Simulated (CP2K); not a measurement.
**CH7BN2OSi (SMILES NC1OB1N[SiH3]), step by step**

We compute a structure relaxation (PM6), then a geometry optimisation, then a band of images between two shapes (PM6) of CH7BN2OSi. 

Program for the calculation: CP2K 2026.2.

5 further runs of the same task are left out: 2 that didn't finish, 3 set aside as unsound or not needed.

**1. The molecule**

CH7BN2OSi has 13 atoms, charge 0, and is taken as a singlet. As SMILES, `NC1OB1N[SiH3]`. The shape comes from a force field and isn't a relaxed structure. This is one conformer, not always the lowest. The run starts from this shape.

Bond lengths: N1–C2 1.486 Å, C2–O3 1.397 Å, C2–B4 1.572 Å, O3–B4 1.579 Å, B4–N5 1.498 Å, N5–Si6 1.768 Å, N1–H7 1.022 Å, N1–H8 0.988 Å, C2–H9 1.070 Å, N5–H10 1.055 Å, Si6–H11 1.442 Å, Si6–H12 1.452 Å, Si6–H13 1.434 Å. Some angles: N1–C2–O3 113.7°, N1–C2–B4 114.8°, O3–C2–B4 63.9°, C2–O3–B4 63.4°, C2–B4–O3 52.6°, C2–B4–N5 147.2°, O3–B4–N5 143.8°, B4–N5–Si6 109.3°, N1–C2–H9 116.0°, O3–C2–H9 114.1°.

**2. A geometry optimisation at PM6 (run 1)**

molecule.xyz

```xyz
13

N      0.453900    -1.199400     2.384700
C     -0.031200    -1.016300     0.991700
O     -1.358700    -0.589300     0.910200
B     -0.250300     0.479300     0.560300
N      0.109400     1.582100    -0.387400
Si     0.004700     0.984000    -2.048000
H      1.476200    -1.200300     2.367900
H      0.104800    -2.066600     2.703900
H      0.221200    -1.793100     0.300600
H     -0.604700     2.347500    -0.259200
H      0.361500     2.039100    -2.964200
H     -1.349600     0.533100    -2.315300
H      0.883300    -0.134800    -2.230500
```

job.inp

```
&force_eval
   method QS
   &dft
      &qs
         method PM6
         eps_default 1.0E-10
         &se
            &coulomb
               cutoff [angstrom] 50
               rc_range [angstrom] 0
            &end coulomb
            &exchange
               cutoff [angstrom] 50
               rc_range [angstrom] 0
            &end exchange
         &end se
      &end qs
      &poisson
         periodic NONE
         poisson_solver ANALYTIC
      &end poisson
      &scf
         scf_guess ATOMIC
         eps_scf 1.0E-07
         max_scf 150
         added_mos 2
         &diagonalization
            algorithm STANDARD
         &end diagonalization
         &mixing
            method DIRECT_P_MIXING
            alpha 0.4
         &end mixing
      &end scf
      &print
         &moments
            periodic F
            reference COM
            max_moment 1
         &end moments
         &mulliken OFF
         &end mulliken
         &hirshfeld OFF
         &end hirshfeld
      &end print
   &end dft
   &subsys
      &cell
         abc 18.8 20.4 21.7
         periodic NONE
      &end cell
      &topology
         coord_file_name molecule.xyz
         coord_file_format XYZ
         &center_coordinates
         &end center_coordinates
      &end topology
   &end subsys
&end force_eval

&motion
   &geo_opt
      optimizer LBFGS
      max_iter 100
      max_force 4.5E-04
      rms_force 3.0E-04
   &end geo_opt
   &print
      &trajectory
         &each
            geo_opt 1
         &end each
      &end trajectory
      &forces ON
         &each
            geo_opt 1
         &end each
      &end forces
      &restart OFF
      &end restart
      &restart_history OFF
      &end restart_history
   &end print
&end motion

&global
   project job
   run_type GEO_OPT
   print_level LOW
&end global
```

The run is started by

```
$ OMP_NUM_THREADS=1 cp2k.psmp -i job.inp > job.out 2>&1
```

What it wrote:

```text
CP2K| version string:                                       CP2K version 2026.2
 CP2K| Input file name                                                   job.inp

 GLOBAL| Basis set file name                                           BASIS_SET
 GLOBAL| Potential file name                                           POTENTIAL
 GLOBAL| Coordinate file name                                       molecule.xyz
 GLOBAL| Method name                                                        CP2K
 GLOBAL| Project name                                                        job
 GLOBAL| Run type                                                        GEO_OPT
 GLOBAL| FFT library                                                       FFTW3
 GLOBAL| Diagonalization library                                       ScaLAPACK
 GLOBAL| Global print level                                                  LOW
 GLOBAL| Total number of message passing processes                             1
 GLOBAL| Number of threads for this process                                    1
 GLOBAL| CPU model name                                                  UNKNOWN

 GENERATE|  Preliminary Number of Bonds generated:                             0
 GENERATE|  Achieved consistency in connectivity generation.

                                   2008 - 2015

 SEMIEMPIRICAL|                             Coulomb Integral cutoff/taper values
 SEMIEMPIRICAL| Cutoff [a.u.]                                             94.486
 SEMIEMPIRICAL| Taper  [a.u.]                                             94.486
 SEMIEMPIRICAL| Range  [a.u.]                                              0.000

 SEMIEMPIRICAL|                            Exchange Integral cutoff/taper values
 SEMIEMPIRICAL| Cutoff [a.u.]                                             94.486
 SEMIEMPIRICAL| Taper  [a.u.]                                             94.486
 SEMIEMPIRICAL| Range  [a.u.]                                              0.000

 TOTAL NUMBERS AND MAXIMUM NUMBERS

  Total number of            - Atomic kinds:                                   6
                             - Atoms:                                         13
                             - Shell sets:                                    20
                             - Shells:                                        20
                             - Primitive Cartesian functions:                120
                             - Cartesian basis functions:                     37
                             - Spherical basis functions:                     36

  Maximum angular momentum of the orbital basis functions:                     2

 SCF PARAMETERS         Density guess:                                    ATOMIC
                        --------------------------------------------------------
                        max_scf:                                             150
                        max_scf_history:                                       0
                        max_diis:                                              4
                        --------------------------------------------------------
                        eps_scf:                                        1.00E-07
                        eps_scf_history:                                0.00E+00
                        eps_diis:                                       1.00E-01
                        eps_eigval:                                     1.00E-05
                        --------------------------------------------------------
                        level_shift [a.u.]:                             0.000000
                        added MOs                                         2    0
                        --------------------------------------------------------
                        Mixing method:                           DIRECT_P_MIXING
                        --------------------------------------------------------
                        No outer SCF

 *******************************************************************************
 ***                     STARTING GEOMETRY OPTIMIZATION                      ***
 ***                                 L-BFGS                                  ***
 *******************************************************************************

 L-BFGS| RUNNING THE L-BFGS-B CODE
 L-BFGS| Machine precision = 2.220D-16

 L-BFGS| N =           39    M =            5
 L-BFGS| This problem is unconstrained.

 L-BFGS| At X0         0 variables are exactly at the bounds

 --------------------------
 OPTIMIZATION STEP:      1
 --------------------------

 Extrapolation method: initial_guess

 Number of electrons:                                                         34
 Number of occupied orbitals:                                                 17
 Number of molecular orbitals:                                                19

 Number of orbital functions:                                                 36
 Number of independent orbital functions:                                     36

 SCF WAVEFUNCTION OPTIMIZATION

[... 97 lines left out ...]
 SE_DIPOLE| Dipole type                                             non-periodic
[... 67 lines left out ...]
 OPT| Convergence limit for maximum step size                       0.0030000000
[... 66 lines left out ...]
 SE_DIPOLE| Moment [a.u.]          -0.53127750       0.17284469       0.69055148
[... 71 lines left out ...]
  *** SCF run converged in    20 steps ***
[... 38 lines left out ...]
 OPT| Maximum gradient is converged                                           NO
[... 75 lines left out ...]
 OPT| Maximum step size is converged                                          NO
[... 61 lines left out ...]
 SE_DIPOLE| Moment [Debye]         -1.63881042       0.08665776       1.24895080
[... 70 lines left out ...]
  Total energy [eV]:                                         -996.85849328591212
[... 34 lines left out ...]
 OPT| Convergence limit for RMS gradient                            0.0003000000
[... 75 lines left out ...]
 OPT| Convergence limit for RMS step size                           0.0015000000
[... 58 lines left out ...]
 SE_DIPOLE| Derivative [a.u.]       0.00000000       0.00000000       0.00000000
[... 77 lines left out ...]
  Heat of formation [kcal/mol]:                               -42.45131971504132
[... 32 lines left out ...]
 OPT| RMS gradient is converged                                               NO
[... 69 lines left out ...]
 OPT| RMS step size is converged                                              NO
[... 67 lines left out ...]
 OPT| Total energy [hartree]                                      -36.6391419843
[... 68 lines left out ...]
 SE_DIPOLE| Dipole type                                             non-periodic
[... 49 lines left out ...]
  Step     Update method      Time    Convergence         Total energy    Change
[... 55 lines left out ...]
 OPT| Convergence limit for maximum gradient                        0.0004500000
[... 69 lines left out ...]
 OPT| Convergence limit for maximum step size                       0.0030000000
[... 65 lines left out ...]
 SE_DIPOLE| Moment [a.u.]          -0.87340805       0.01047309       0.37454086
[... 74 lines left out ...]
 SE_DIPOLE| Moment [a.u.]          -0.26815081      -0.29061150       0.29375917
[... 63 lines left out ...]
  *** SCF run converged in    12 steps ***
[... 38 lines left out ...]
 OPT| Maximum gradient is converged                                           NO
[... 67 lines left out ...]
 OPT| Maximum step size is converged                                          NO
[... 59 lines left out ...]
 SE_DIPOLE| Moment [Debye]         -0.59118457      -0.77382318       0.81281634
[... 67 lines left out ...]
  Total energy [eV]:                                         -997.70702857554966
[... 34 lines left out ...]
 OPT| Convergence limit for RMS gradient                            0.0003000000
[... 68 lines left out ...]
 OPT| Convergence limit for RMS step size                           0.0015000000
[... 56 lines left out ...]
 SE_DIPOLE| Derivative [a.u.]       0.00000000       0.00000000       0.00000000
[... 73 lines left out ...]
  Heat of formation [kcal/mol]:                               -59.71790719753442
[... 32 lines left out ...]
 OPT| RMS gradient is converged                                               NO
[... 67 lines left out ...]
 OPT| RMS step size is converged                                              NO
[... 65 lines left out ...]
 OPT| Total energy [hartree]                                      -36.6651595085
[... 63 lines left out ...]
 SE_DIPOLE| Dipole type                                             non-periodic
[... 49 lines left out ...]
  Step     Update method      Time    Convergence         Total energy    Change
[... 51 lines left out ...]
 OPT| Convergence limit for maximum gradient                        0.0004500000
[... 68 lines left out ...]
 OPT| Convergence limit for maximum step size                       0.0030000000
[... 59 lines left out ...]
 SE_DIPOLE| Moment [a.u.]          -0.25707712      -0.33694798       0.34207641
[... 65 lines left out ...]
  *** SCF run converged in    14 steps ***
[... 38 lines left out ...]
 OPT| Maximum gradient is converged                                          YES
[... 66 lines left out ...]
 OPT| Maximum step size is converged                                          NO
[... 60 lines left out ...]
 SE_DIPOLE| Moment [Debye]         -0.69780653      -0.86020964       0.85835992
[... 67 lines left out ...]
  Total energy [eV]:                                         -997.71142707058982
[... 1 line left out ...]
  Atomic reference energy [eV]:                               995.11908297340551
  Heat of formation [kcal/mol]:                               -59.78087978628600

 SE_DIPOLE| Dipole type                                             non-periodic
 SE_DIPOLE| Moment [a.u.]          -0.27392662      -0.33861907       0.33900274
 SE_DIPOLE| Moment [Debye]         -0.69625195      -0.86068375       0.86165895
 SE_DIPOLE| Derivative [a.u.]       0.00000000       0.00000000       0.00000000

 ENERGY| Total FORCE_EVAL ( QS ) energy [hartree]            -36.665221891322624

 L-BFGS| At iterate   83    f= -3.66652D+01    |proj g|=  2.31734D-04

 OPT| **************************************************************************
 OPT| Step number                                                             83
 OPT| Optimization method                                                  LBFGS
 OPT| Total energy [hartree]                                      -36.6652218913
 OPT| Effective energy change [hartree]                            -0.0000014623
 OPT| Decrease in energy                                                     YES
 OPT| Used time [s]                                                        0.032
 OPT|
 OPT| Maximum step size                                             0.0028037307
 OPT| Convergence limit for maximum step size                       0.0030000000
 OPT| Maximum step size is converged                                         YES
 OPT|
 OPT| RMS step size                                                 0.0008510185
 OPT| Convergence limit for RMS step size                           0.0015000000
 OPT| RMS step size is converged                                             YES
 OPT|
 OPT| Maximum gradient                                              0.0002317340
 OPT| Convergence limit for maximum gradient                        0.0004500000
 OPT| Maximum gradient is converged                                          YES
 OPT|
 OPT| RMS gradient                                                  0.0001100920
 OPT| Convergence limit for RMS gradient                            0.0003000000
 OPT| RMS gradient is converged                                              YES
 OPT| **************************************************************************
 OPT| Estimated peak process memory after this step [MiB]                    140

 *******************************************************************************
 ***                    GEOMETRY OPTIMIZATION COMPLETED                      ***
 *******************************************************************************

 write_final_structure: Optimization converged, writing XYZ file gladly:
  job-FINAL-1_83.xyz

 write_final_structure: Optimization converged, writing CIF file gladly:
  job-FINAL-1_83.cif

 write_final_structure: Done!

                    Reevaluating energy at the minimum

 Extrapolation method: ASPC

 Number of electrons:                                                         34
 Number of occupied orbitals:                                                 17
 Number of molecular orbitals:                                                19

 Number of orbital functions:                                                 36
 Number of independent orbital functions:                                     36

 SCF WAVEFUNCTION OPTIMIZATION

  Step     Update method      Time    Convergence         Total energy    Change
  ------------------------------------------------------------------------------
     1 P_Mix/Diag. 0.40E+00    0.0     0.00315685       -36.6651763871 -3.67E+01
     2 P_Mix/Diag. 0.40E+00    0.0     0.00244883       -36.6651890174 -1.26E-05
     3 DIIS/Diag.  0.33E-03    0.0     0.00329772       -36.6651988339 -9.82E-06
     4 DIIS/Diag.  0.78E-04    0.0     0.00010936       -36.6652218068 -2.30E-05
     5 DIIS/Diag.  0.13E-03    0.0     0.00007432       -36.6652216637  1.43E-07
     6 DIIS/Diag.  0.93E-04    0.0     0.00020748       -36.6652217677 -1.04E-07
     7 DIIS/Diag.  0.12E-05    0.0     0.00000543       -36.6652218913 -1.24E-07
     8 DIIS/Diag.  0.42E-06    0.0     0.00000169       -36.6652218913 -4.85E-11
     9 DIIS/Diag.  0.16E-06    0.0     0.00000030       -36.6652218913 -5.24E-12
    10 DIIS/Diag.  0.11E-06    0.0     0.00000012       -36.6652218913 -4.90E-13
    11 DIIS/Diag.  0.87E-07    0.0     0.00000034       -36.6652218913 -2.13E-13
    12 DIIS/Diag.  0.42E-07    0.0     0.00000024       -36.6652218913 -1.21E-13
    13 DIIS/Diag.  0.59E-07    0.0     0.00000009       -36.6652218913  2.13E-14

  *** SCF run converged in    13 steps ***

  Core-core repulsion energy [eV]:                           2588.07724259345150
  Core Hamiltonian energy [eV]:                             -1609.32161886769359
  Two-electron integral energy [eV]:                        -3952.93410159269570
  Electronic energy [eV]:                                   -3585.78866966404121

  Total energy [eV]:                                         -997.71142707058993

  Atomic reference energy [eV]:                               995.11908297340551
  Heat of formation [kcal/mol]:                               -59.78087978629046

 SE_DIPOLE| Dipole type                                             non-periodic
 SE_DIPOLE| Moment [a.u.]          -0.27392670      -0.33861875       0.33900248
 SE_DIPOLE| Moment [Debye]         -0.69625216      -0.86068292       0.86165828
 SE_DIPOLE| Derivative [a.u.]       0.00000000       0.00000000       0.00000000

 ENERGY| Total FORCE_EVAL ( QS ) energy [hartree]            -36.665221891322588

 MEMORY| Estimated peak process memory [MiB]                                 140

 -------------------------------------------------------------------------------
 -                                                                             -
 -                                T I M I N G                                  -
 -                                                                             -
 -------------------------------------------------------------------------------
 SUBROUTINE                       CALLS  ASD         SELF TIME        TOTAL TIME
                                MAXIMUM       AVERAGE  MAXIMUM  AVERAGE  MAXIMUM
 CP2K                                 1  1.0    0.003    0.003    3.968    3.968
 cp_geo_opt                           1  2.0    0.000    0.000    3.955    3.955
 geoopt_lbfgs                         1  3.0    0.003    0.003    3.955    3.955
 cp_opt_gopt_step                    83  4.0    0.014    0.014    3.917    3.917
 cp_eval_at                          91  5.0    0.013    0.013    3.913    3.913
 qs_forces                           90  6.0    0.010    0.010    3.862    3.862
 qs_energies                         91  7.0    0.004    0.004    3.504    3.504
 scf_env_do_scf                      91  8.0    0.003    0.003    3.175    3.175
 scf_env_do_scf_inner_loop         1332  9.0    0.079    0.079    3.172    3.172
 qs_scf_new_mos                    1332 10.0    0.013    0.013    2.093    2.093
 calculate_dm_sparse               1422 11.0    0.007    0.007    1.274    1.274
 cp_dbcsr_plus_fm_fm_t             1422 12.0    0.016    0.016    1.262    1.262
 rebuild_ks_matrix                 1422 10.8    0.003    0.003    1.001    1.001
 build_se_fock_matrix              1422 11.8    0.017    0.017    0.998    0.998
 dbcsr_multiply_generic            1422 13.0    0.052    0.052    0.960    0.960
 -------------------------------------------------------------------------------

 -------------------------------------------------------------------------------
```

Wall time 4.5 s (1 thread of Arm Neoverse N1, shared host); peak memory 0.14 GiB.

Steps, from the record of the run:

| step | energy from the first frame kept (eV) | largest force (eV/Å) |
| --- | --- | --- |
| 1 | 0.0000 | 2.4387 |
| 5 | -0.3832 | 0.6795 |
| 9 | -0.5457 | 0.6474 |
| 13 | -0.6235 | 0.2982 |
| 17 | -0.7322 | 0.3573 |
| 21 | -0.8547 | 1.0896 |
| 25 | -0.9893 | 0.7582 |
| 29 | -1.0828 | 1.0700 |
| 33 | -1.1517 | 0.3235 |
| 37 | -1.1780 | 0.1871 |
| 41 | -1.2082 | 0.4047 |
| 45 | -1.2443 | 0.1566 |
| 49 | -1.2537 | 0.1071 |
| 53 | -1.2611 | 0.1432 |
| 57 | -1.2734 | 0.4045 |
| 61 | -1.2837 | 0.2774 |
| 65 | -1.2894 | 0.1417 |
| 69 | -1.2925 | 0.0534 |
| 73 | -1.2944 | 0.0720 |
| 77 | -1.2960 | 0.1579 |
| 81 | -1.2970 | 0.0573 |
| 84 | -1.2971 | 0.0162 |

After the run. Bond lengths: N1–C2 1.414 Å, C2–B4 1.573 Å, O3–B4 1.370 Å, B4–N5 1.408 Å, N5–Si6 1.767 Å, N1–H7 1.013 Å, N1–H8 1.015 Å, C2–H9 1.093 Å, N5–H10 1.025 Å, Si6–H11 1.474 Å, Si6–H12 1.471 Å, Si6–H13 1.472 Å. Some angles: N1–C2–B4 123.8°, C2–B4–O3 66.2°, C2–B4–N5 151.5°, O3–B4–N5 142.3°, B4–N5–Si6 125.7°, N1–C2–H9 115.2°, B4–C2–H9 120.9°, C2–N1–H7 115.0°, C2–N1–H8 114.5°, B4–N5–H10 111.7°. A long bond or contact: C2–O3 1.617 Å.

(Continued in part 2 of 3.)
